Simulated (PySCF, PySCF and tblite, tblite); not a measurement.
**C5H7ClO2: a path driven as a shift of bonds, and NMR exchange**

How fast is a shift of bonds in C5H7ClO2 (`CC(=O)/C(Cl)=C(/C)O`), and when do the exchanging lines merge?

Computed with tblite 0.8.0 (tight binding) and PySCF 2.14.0 (DFT, with response routines of our own); each step states its level. Atoms count from 0 throughout.

## Step 1: The molecule as given

15 atoms, charge 0, multiplicity 1; geometry from: force field or distance geometry start.

Bonds of the start (Å): C0–C1 1.49, C0–H10 1.10, C0–H8 1.11, C0–H9 1.12, C1–C3 1.48, C1–O2 1.24, C3–C5 1.33, C3–Cl4 1.76, C5–C6 1.50, C5–O7 1.38, C6–H11 1.11, C6–H12 1.13, C6–H13 1.10, O7–H14 1.01.

## Step 2: GFN2-xTB relaxation, start minimum

Job settings and geometry (Å):

```
{"job": {"xc": "GFN2-xTB", "basis": "xTB", "kind": "relax"}, "charge": 0, "multiplicity": 1}
C     -2.449300     0.472800     0.766700
C     -1.304600    -0.395000     0.387900
O     -1.473100    -1.616300     0.238800
C      0.010500     0.266100     0.239300
Cl     0.143200     2.002600     0.514000
C      1.085900    -0.453600    -0.082700
C      2.362600     0.329900    -0.205900
O      1.036800    -1.819700    -0.287700
H     -3.125600     0.488400    -0.109100
H     -2.069400     1.512500     0.956400
H     -2.887900     0.028800     1.667700
H      3.257200    -0.302900    -0.020000
H      2.319000     1.159000     0.558600
H      2.363200     0.774400    -1.215900
H      0.727200    -2.439000     0.443600
```

Command:

```console
> OMP_NUM_THREADS=1 python ens_run.py task.json out
```

The driver reads the study from task.json and runs its stages one after another.

Standard output:

```text
step      E/eV     max force
  0    -732.25008    1.940
  1    -732.42224    2.116
  2    -732.56249    1.409
  3    -732.69674    0.985
  4    -732.78430    0.946
  5    -732.86502    0.979
  6    -732.95856    1.287
  7    -733.03990    0.900
  8    -733.08874    0.687
  9    -733.12799    0.527
 10    -733.15529    0.696
 11    -733.18736    0.577
 12    -733.21175    0.361
 13    -733.23690    0.339
 14    -733.24736    0.285
 15    -733.26760    0.246
 16    -733.27756    0.256
 17    -733.29225    0.320
 18    -733.30478    0.289
 19    -733.31451    0.184
 20    -733.31805    0.165
 21    -733.31968    0.135
 22    -733.32135    0.104
 23    -733.32324    0.151
 24    -733.32515    0.174
 25    -733.32710    0.150
 26    -733.32891    0.107
 27    -733.33028    0.091
 28    -733.33110    0.074
 29    -733.33163    0.065
 30    -733.33211    0.065
 31    -733.33253    0.046
 32    -733.33283    0.044
 33    -733.33306    0.043
 34    -733.33330    0.046
 35    -733.33361    0.048
 36    -733.33393    0.042
 37    -733.33417    0.036
 38    -733.33433    0.030
 39    -733.33449    0.028
 40    -733.33471    0.042
 41    -733.33503    0.050
 42    -733.33542    0.050
 43    -733.33583    0.050
 44    -733.33626    0.053
 45    -733.33677    0.062
 46    -733.33744    0.080
 47    -733.33835    0.090
 48    -733.33967    0.105
 49    -733.34165    0.129
 50    -733.34459    0.157
 51    -733.34831    0.150
 52    -733.35170    0.126
 53    -733.34962    0.342
 54    -733.35424    0.122
 55    -733.35553    0.076
 56    -733.35716    0.104
 57    -733.35927    0.154
 58    -733.36097    0.105
 59    -733.36300    0.087
 60    -733.36405    0.072
 61    -733.36463    0.073
 62    -733.36548    0.080
 63    -733.36659    0.082
 64    -733.36828    0.153
 65    -733.36969    0.136
 66    -733.37122    0.092
 67    -733.37268    0.081
 68    -733.37317    0.111
 69    -733.37385    0.101
 70    -733.37441    0.047
 71    -733.37500    0.037
 72    -733.37535    0.044
 73    -733.37559    0.035
 74    -733.37578    0.040
 75    -733.37597    0.033
 76    -733.37613    0.027
 77    -733.37622    0.022
 78    -733.37630    0.021
 79    -733.37639    0.023
 80    -733.37652    0.028
 81    -733.37667    0.035
 82    -733.37685    0.037
 83    -733.37711    0.037
 84    -733.37749    0.051
 85    -733.37798    0.057
 86    -733.37838    0.046
 87    -733.37859    0.051
 88    -733.37871    0.046
 89    -733.37882    0.035
 90    -733.37892    0.033
 91    -733.37902    0.024
 92    -733.37910    0.025
 93    -733.37921    0.028
 94    -733.37933    0.031
 95    -733.37944    0.021
 96    -733.37951    0.015
 97    -733.37955    0.013
 98    -733.37957    0.012
 99    -733.37959    0.009
100    -733.37960    0.009
101    -733.37962    0.010
102    -733.37963    0.012
103    -733.37965    0.014
104    -733.37968    0.011
105    -733.37970    0.011
106    -733.37972    0.010
107    -733.37975    0.012
108    -733.37978    0.015
109    -733.37981    0.015
110    -733.37985    0.018
111    -733.37990    0.018
112    -733.37996    0.021
113    -733.38003    0.021
114    -733.38009    0.021
115    -733.38015    0.020
116    -733.38021    0.022
117    -733.38027    0.024
118    -733.38034    0.023
119    -733.38042    0.020
120    -733.38050    0.018
121    -733.38057    0.016
122    -733.38062    0.015
123    -733.38064    0.019
124    -733.38067    0.011
125    -733.38068    0.008
126    -733.38070    0.006
127    -733.38071    0.008
128    -733.38072    0.006
129    -733.38073    0.005
130    -733.38074    0.004
131    -733.38074    0.003
132    -733.38074    0.002
```

The energy fell by 1.131 eV, and the atoms moved 0.46 Å (root mean square).

## Step 3: Relaxed scan, to the middle

Job settings and geometry (Å):

```
{"job": {"xc": "GFN2-xTB", "basis": "xTB", "coordinate": [["d", [14, 7], 1], ["d", [14, 2], -1]], "kind": "drive"}, "charge": 0, "multiplicity": 1}
C     -2.484935     0.411848     0.755142
C     -1.251479    -0.416591     0.556630
O     -1.270575    -1.644787     0.656847
C     -0.019372     0.269794     0.239722
Cl    -0.026851     2.002040     0.105674
C      1.156703    -0.399080     0.040882
C      2.437641     0.292624    -0.286723
O      1.228420    -1.713564     0.128549
H     -2.694168     0.983860    -0.146774
H     -2.327987     1.117596     1.568569
H     -3.325684    -0.236663     0.985267
H      3.224358    -0.447687    -0.397627
H      2.699346     0.992769     0.504582
H      2.332508     0.860100    -1.209615
H      0.317660    -2.064270     0.350550
```

Standard output:

```text
point  coordinate     E/eV
  0     -0.514     -733.36341
  1     -0.352     -733.31630
  2     -0.183     -733.25866
  3      0.000     -733.23094
```

The highest point is number 3, 3.1 kcal/mol above the first.

## Step 4: Relaxed scan, from the middle, back

Job settings and geometry (Å):

```
{"job": {"xc": "GFN2-xTB", "basis": "xTB", "coordinate": [["d", [14, 7], 1], ["d", [14, 2], -1]], "kind": "drive"}, "charge": 0, "multiplicity": 1}
C     -2.462083     0.372224     0.748209
C     -1.185781    -0.374338     0.536922
O     -1.179751    -1.644489     0.632330
C      0.000861     0.306078     0.232880
Cl     0.001032     2.037358     0.102884
C      1.185444    -0.416627     0.035380
C      2.463715     0.282097    -0.294741
O      1.172014    -1.686207     0.134056
H     -2.703806     0.947974    -0.143744
H     -2.346165     1.073125     1.573349
H     -3.263082    -0.328194     0.965504
H      3.260980    -0.446182    -0.410852
H      2.715011     0.984492     0.498019
H      2.345671     0.849967    -1.216065
H     -0.004412    -1.945816     0.405143
```

Standard output:

```text
point  coordinate     E/eV
  0     -0.091     -733.23842
  1     -0.181     -733.25869
  2     -0.268     -733.28656
  3     -0.352     -733.31634
  4     -0.434     -733.34296
  5     -0.513     -733.36312
  6     -0.592     -733.37579
  7     -0.670     -733.37980
```

## Step 5: Relaxed scan, from the middle, on

job is that of step 4.

Standard output:

```text
point  coordinate     E/eV
  0      0.092     -733.23845
  1      0.182     -733.25876
  2      0.269     -733.28662
  3      0.353     -733.31633
  4      0.434     -733.34285
  5      0.514     -733.36341
  6      0.591     -733.37564
  7      0.670     -733.37976
```

## Step 6: Nudged elastic band, leg 1

Job settings and geometry (Å):

```
{"job": {"xc": "GFN2-xTB", "basis": "xTB", "kind": "neb"}, "charge": 0, "multiplicity": 1}
C     -2.485181     0.415026     0.743779
C     -1.252242    -0.415074     0.549120
O     -1.273102    -1.643318     0.648591
C     -0.018498     0.270065     0.236287
Cl    -0.022796     2.002534     0.105040
C      1.156545    -0.400303     0.036709
C      2.437961     0.290178    -0.291291
O      1.226275    -1.714949     0.122909
H     -2.684562     0.996425    -0.154287
H     -2.333934     1.112333     1.565626
H     -3.329531    -0.233383     0.960294
H      3.224486    -0.450536    -0.399863
H      2.699141     0.992578     0.498077
H      2.333689     0.854779    -1.216007
H      0.314917    -2.064600     0.344359
```

Standard output:

```text
image   E - E0 / eV
  0       0.0000
  1       0.0109
  2       0.0758
  3       0.1500
  4       0.0776
  5       0.0114
  6      -0.0000
```

The highest point is number 3, 3.5 kcal/mol above the first.

## Step 7: Saddle search, leg 1

Job settings and geometry (Å):

```
{"job": {"xc": "GFN2-xTB", "basis": "xTB", "kind": "saddle"}, "charge": 0, "multiplicity": 1}
C     -2.463793     0.370337     0.493465
C     -1.188768    -0.375133     0.280087
O     -1.184323    -1.645098     0.372950
C     -0.001029     0.305320    -0.022041
Cl     0.006052     2.037186    -0.152617
C      1.184445    -0.415400    -0.215799
C      2.464964     0.281116    -0.545523
O      1.171847    -1.684830    -0.110942
H     -2.700636     0.954184    -0.394485
H     -2.348946     1.065667     1.323508
H     -3.265985    -0.331152     0.705214
H      3.258720    -0.451570    -0.657067
H      2.719994     0.989339     0.241062
H      2.353527     0.844948    -1.470159
H     -0.006069    -1.944913     0.152347
```

Standard output:

```text
step      E/eV     max force
  0    -733.23069   0.0357
  1    -733.23118   0.0030
lowest wavenumbers (cm-1): -1206.7 92.6 109.0 111.9 181.9 209.3
```

Point group C2v; 1 imaginary mode, 1207i cm⁻¹, carried by H14. Steps downhill from it reached both ends.

## Step 8: DFT refinement, start: B3LYP-D3(BJ)/def2-SVP

Job settings and geometry (Å):

```
{"job": {"xc": "B3LYP", "basis": "def2-SVP", "kind": "refine"}, "charge": 0, "multiplicity": 1}
C     -2.484935     0.411848     0.755142
C     -1.251479    -0.416591     0.556630
O     -1.270575    -1.644787     0.656847
C     -0.019372     0.269794     0.239722
Cl    -0.026851     2.002040     0.105674
C      1.156703    -0.399080     0.040882
C      2.437641     0.292624    -0.286723
O      1.228420    -1.713564     0.128549
H     -2.694168     0.983860    -0.146774
H     -2.327987     1.117596     1.568569
H     -3.325684    -0.236663     0.985267
H      3.224358    -0.447687    -0.397627
H      2.699346     0.992769     0.504582
H      2.332508     0.860100    -1.209615
H      0.317660    -2.064270     0.350550
```

Standard output:

```text
step      E/eV     max force
  0    -21906.14460   0.6871
  1    -21906.20280   0.1370
  2    -21906.20451   0.0479
  3    -21906.20465   0.0061
```

Run time: 60 s. Hardware: 1 thread of Arm Neoverse V1, shared host; peak memory 0.62 GiB.

The energy fell by 0.060 eV, and the atoms moved 0.06 Å (root mean square).

**DFT refinement, saddle of leg 1: B3LYP-D3(BJ)/def2-SVP**

Job settings and geometry (Å):

```
{"job": {"xc": "B3LYP", "basis": "def2-SVP", "kind": "refine"}, "charge": 0, "multiplicity": 1}
C     -2.465061     0.370991     0.494347
C     -1.186931    -0.371605     0.280201
O     -1.180527    -1.641670     0.375819
C      0.000808     0.308019    -0.023403
Cl     0.005059     2.039206    -0.156428
C      1.185059    -0.415815    -0.219395
C      2.466590     0.279060    -0.544605
O      1.172456    -1.685521    -0.119716
H     -2.712876     0.945300    -0.396677
H     -2.351235     1.072477     1.318992
H     -3.262630    -0.332716     0.714750
H      3.260232    -0.454051    -0.656296
H      2.718652     0.980442     0.248863
H      2.355133     0.848027    -1.465956
H     -0.004729    -1.942144     0.149505
```

Standard output:

```text
step      E/eV     max force
  0    -21906.06995   0.7093
  1    -21906.12314   0.2146
  2    -21906.12572   0.0612
  3    -21906.12503   0.0552
  4    -21906.12597   0.0100
```

Wall time 73 s (1 thread of Arm Neoverse V1, shared host); peak memory 0.61 GiB.

Gain 0.056 eV; displacement 0.05 Å root mean square.

## Step 9: Shieldings, start: CAM-B3LYP/pcSseg-1

Job settings and geometry (Å):

```
{"job": {"kind": "nmr", "xc": "CAM-B3LYP", "basis": "pcSseg-1", "pop": false}, "charge": 0, "multiplicity": 1}
C     -2.512848     0.381783     0.762956
C     -1.238000    -0.390579     0.551932
O     -1.234147    -1.633543     0.649356
C     -0.009843     0.309105     0.234475
Cl    -0.012054     2.058471     0.097381
C      1.170046    -0.387561     0.037329
C      2.473702     0.266574    -0.292547
O      1.195637    -1.697573     0.135250
H     -2.759856     0.968363    -0.135946
H     -2.392448     1.104767     1.585084
H     -3.323963    -0.320289     0.991760
H      3.250865    -0.499820    -0.403938
H      2.759990     0.975754     0.499721
H      2.387868     0.849632    -1.222639
H      0.240637    -1.977095     0.361498
```

Standard output:

```text
coarse grid: 13568 points
cycle   1  E = -804.9323941852  dE =  1.396e+00  |g| = 9.941e-01  |ddm| = 3.557e+00
cycle   2  E = -804.6128642908  dE =  3.195e-01  |g| = 1.671e+00  |ddm| = 2.262e+00
cycle   3  E = -805.1207234873  dE = -5.079e-01  |g| = 1.328e-01  |ddm| = 1.615e+00
cycle   4  E = -805.1236870995  dE = -2.964e-03  |g| = 7.525e-02  |ddm| = 1.507e-01
cycle   5  E = -805.1246626973  dE = -9.756e-04  |g| = 2.014e-02  |ddm| = 6.049e-02
cycle   6  E = -805.1247401518  dE = -7.745e-05  |g| = 7.025e-03  |ddm| = 2.152e-02
cycle   7  E = -805.1247509661  dE = -1.081e-05  |g| = 1.937e-03  |ddm| = 8.303e-03
cycle   8  E = -805.1247523153  dE = -1.349e-06  |g| = 1.014e-03  |ddm| = 3.698e-03
final grid: 127808 points
cycle   9  E = -805.2027748964  dE = -3.145e-05  |g| = 3.785e-03  |ddm| = 1.615e-02
cycle  10  E = -805.2027744527  dE =  4.437e-07  |g| = 4.271e-03  |ddm| = 6.353e-03
cycle  11  E = -805.2027781562  dE = -3.704e-06  |g| = 9.022e-04  |ddm| = 3.624e-03
cycle  12  E = -805.2027782958  dE = -1.395e-07  |g| = 2.233e-04  |ddm| = 8.320e-04
cycle  13  E = -805.2027783079  dE = -1.213e-08  |g| = 8.497e-05  |ddm| = 2.725e-04
cycle  14  E = -805.2027783097  dE = -1.821e-09  |g| = 2.462e-05  |ddm| = 9.261e-05
cycle  15  E = -805.2027783100  dE = -2.931e-10  |g| = 8.144e-06  |ddm| = 4.661e-05
converged SCF energy = -805.2027783100

GIAO shielding tensors (ppm)
atom      isotropic    diamagn.    paramagn.     s11        s22        s33       span
  0 C      152.678     249.100     -96.422    136.171    140.384    181.479     45.307
  1 C      -28.782     247.727    -276.510   -100.301    -78.078     92.031    192.332
  2 O     -147.236     405.383    -552.618   -479.874   -275.365    313.532    793.405
  3 C       63.779     264.394    -200.615    -31.792    109.840    113.288    145.080
  4 Cl     807.244    1149.962    -342.717    721.341    722.019    978.373    257.032
  5 C      -10.294     251.473    -261.767   -106.254    -23.757     99.129    205.383
  6 C      158.917     247.531     -88.614    143.590    151.298    181.864     38.274
  7 O      127.461     396.391    -268.930    -15.930    116.453    281.861    297.791
  8 H       28.886      29.168      -0.282     24.735     29.347     32.575      7.840
  9 H       28.885      28.686       0.199     24.730     29.351     32.574      7.843
 10 H       29.276      27.323       1.952     25.344     27.733     34.750      9.406
 11 H       29.380      27.189       2.191     24.932     27.948     35.259     10.327
 12 H       29.011      28.311       0.701     24.692     28.715     33.627      8.935
 13 H       29.009      28.833       0.177     24.665     28.770     33.593      8.928
 14 H       15.332      31.216     -15.884      1.285     13.680     31.032     29.748
```

It took 30 s on 1 thread of Arm Neoverse V1, shared host; peak memory 0.91 GiB.

This run: HOMO -8.14 eV, LUMO -0.45 eV; dipole 1.75 D.

## Step 10: Shieldings, saddle of leg 1: CAM-B3LYP/pcSseg-1

Job settings and geometry (Å):

```
{"job": {"kind": "nmr", "xc": "CAM-B3LYP", "basis": "pcSseg-1", "pop": false}, "charge": 0, "multiplicity": 1}
C     -2.494515     0.349802     0.502492
C     -1.190725    -0.354294     0.279812
O     -1.159515    -1.629839     0.370653
C      0.000875     0.341168    -0.025887
Cl     0.005096     2.087141    -0.160245
C      1.188967    -0.398615    -0.221450
C      2.495896     0.256714    -0.549634
O      1.151643    -1.672868    -0.115841
H     -2.765991     0.942147    -0.385262
H     -2.407453     1.059956     1.339790
H     -3.276762    -0.388957     0.716256
H      3.273790    -0.510150    -0.650500
H      2.772514     0.974651     0.238268
H      2.410649     0.832957    -1.484290
H     -0.004469    -1.889813     0.145839
```

Standard output:

```text
coarse grid: 13568 points
cycle   1  E = -804.9333852441  dE =  1.432e+00  |g| = 9.782e-01  |ddm| = 3.555e+00
cycle   2  E = -804.6405660765  dE =  2.928e-01  |g| = 1.622e+00  |ddm| = 2.113e+00
cycle   3  E = -805.1153991281  dE = -4.748e-01  |g| = 1.067e-01  |ddm| = 1.478e+00
cycle   4  E = -805.1177767574  dE = -2.378e-03  |g| = 4.937e-02  |ddm| = 1.291e-01
cycle   5  E = -805.1183096013  dE = -5.328e-04  |g| = 9.275e-03  |ddm| = 5.019e-02
cycle   6  E = -805.1183302635  dE = -2.066e-05  |g| = 3.448e-03  |ddm| = 1.265e-02
cycle   7  E = -805.1183329743  dE = -2.711e-06  |g| = 9.173e-04  |ddm| = 4.745e-03
final grid: 127808 points
cycle   8  E = -805.2000158755  dE = -3.293e-05  |g| = 4.591e-03  |ddm| = 1.721e-02
cycle   9  E = -805.2000141777  dE =  1.698e-06  |g| = 5.577e-03  |ddm| = 6.471e-03
cycle  10  E = -805.2000198657  dE = -5.688e-06  |g| = 9.104e-04  |ddm| = 4.321e-03
cycle  11  E = -805.2000200183  dE = -1.526e-07  |g| = 1.737e-04  |ddm| = 8.229e-04
cycle  12  E = -805.2000200255  dE = -7.156e-09  |g| = 5.037e-05  |ddm| = 1.965e-04
cycle  13  E = -805.2000200260  dE = -5.798e-10  |g| = 1.969e-05  |ddm| = 6.698e-05
converged SCF energy = -805.2000200260

GIAO shielding tensors (ppm)
atom      isotropic    diamagn.    paramagn.     s11        s22        s33       span
  0 C      156.550     248.161     -91.610    141.103    146.672    181.876     40.773
  1 C      -24.345     250.291    -274.636   -107.460    -63.078     97.501    204.961
  2 O        6.437     402.517    -396.080   -158.761   -113.673    291.745    450.506
  3 C       65.062     264.448    -199.386    -33.903    113.084    116.006    149.908
  4 Cl     821.279    1149.809    -328.530    733.061    748.642    982.133    249.072
  5 C      -24.350     250.292    -274.642   -107.470    -63.078     97.498    204.967
  6 C      156.549     248.160     -91.611    141.099    146.670    181.879     40.779
  7 O        6.443     402.516    -396.072   -158.748   -113.642    291.719    450.467
  8 H       28.941      28.652       0.290     24.661     29.029     33.134      8.473
  9 H       28.947      28.617       0.330     24.707     28.947     33.187      8.481
 10 H       29.282      27.223       2.059     25.071     27.784     34.991      9.919
 11 H       29.282      27.223       2.059     25.071     27.785     34.990      9.919
 12 H       28.942      28.644       0.298     24.667     29.015     33.143      8.476
 13 H       28.946      28.624       0.323     24.701     28.960     33.178      8.477
 14 H        8.820      26.005     -17.185     -8.132      5.241     29.350     37.483
```

It took 35 s on 1 thread of Arm Neoverse V1, shared host; peak memory 0.91 GiB.

This run: HOMO -8.07 eV, LUMO -0.48 eV; dipole 1.76 D.

Orbitals, density, ELF and potential are computed afterwards from the orbital file.

Frontier orbitals at CAM-B3LYP/pcSseg-1, with the share of their density that lies nearest to each atom:

```tsv
orbital	energy (eV)	lies on
HOMO	-8.07	C3 35 %; Cl4 22 %; O2, O7 about 12 % each
LUMO	-0.48	C1, C5 about 28 % each; O2, O7 about 13 % each
```

ELF in a plane through or near 11 of the atoms.

Values, 10 rows by 14 columns:
```
0.00 0.00 0.00 0.00 0.00 0.00 0.00 0.00 0.00 0.00 0.00 0.00 0.00 0.00
0.00 0.00 0.00 0.00 0.00 0.00 0.00 0.00 0.01 0.00 0.00 0.00 0.00 0.00
0.00 0.00 0.00 0.00 0.17 0.50 0.28 0.14 0.45 0.39 0.01 0.00 0.00 0.00
0.00 0.00 0.04 0.07 0.31 0.85 0.86 0.74 0.54 0.82 0.01 0.18 0.00 0.00
0.00 0.00 0.98 1.00 0.35 0.42 0.48 0.20 0.22 0.36 0.94 1.00 0.40 0.00
0.00 0.00 0.43 0.73 0.70 0.80 0.86 0.12 0.58 0.59 0.27 0.69 0.08 0.00
0.00 0.00 0.03 0.31 0.64 0.05 0.40 0.81 0.07 0.35 0.57 0.08 0.01 0.00
0.00 0.00 0.00 0.02 0.02 0.32 0.87 0.43 0.84 0.02 0.03 0.01 0.00 0.00
0.00 0.00 0.00 0.00 0.00 0.20 0.56 0.59 0.42 0.02 0.00 0.00 0.00 0.00
0.00 0.00 0.00 0.00 0.00 0.00 0.01 0.01 0.00 0.00 0.00 0.00 0.00 0.00
```
The map spans 11.9 Å across and 9.4 Å up, centred on the molecule. Atoms in the plane (x, y in Å): C0 (2.6, -0.3), C1 (1.2, 0.4), O2 (1.2, 1.7), C3 (0.0, -0.3), Cl4 (0.0, -2.1), C5 (-1.2, 0.4), C6 (-2.6, -0.3), O7 (-1.2, 1.7), H10 (3.3, 0.5), H11 (-3.3, 0.5), H14 (0.0, 1.9).

On the surface of density 0.002 e/bohr³ the electrostatic potential runs from -1.26 V near O2 to 0.94 V near H8.

(Part 1 of 2 ends here.)
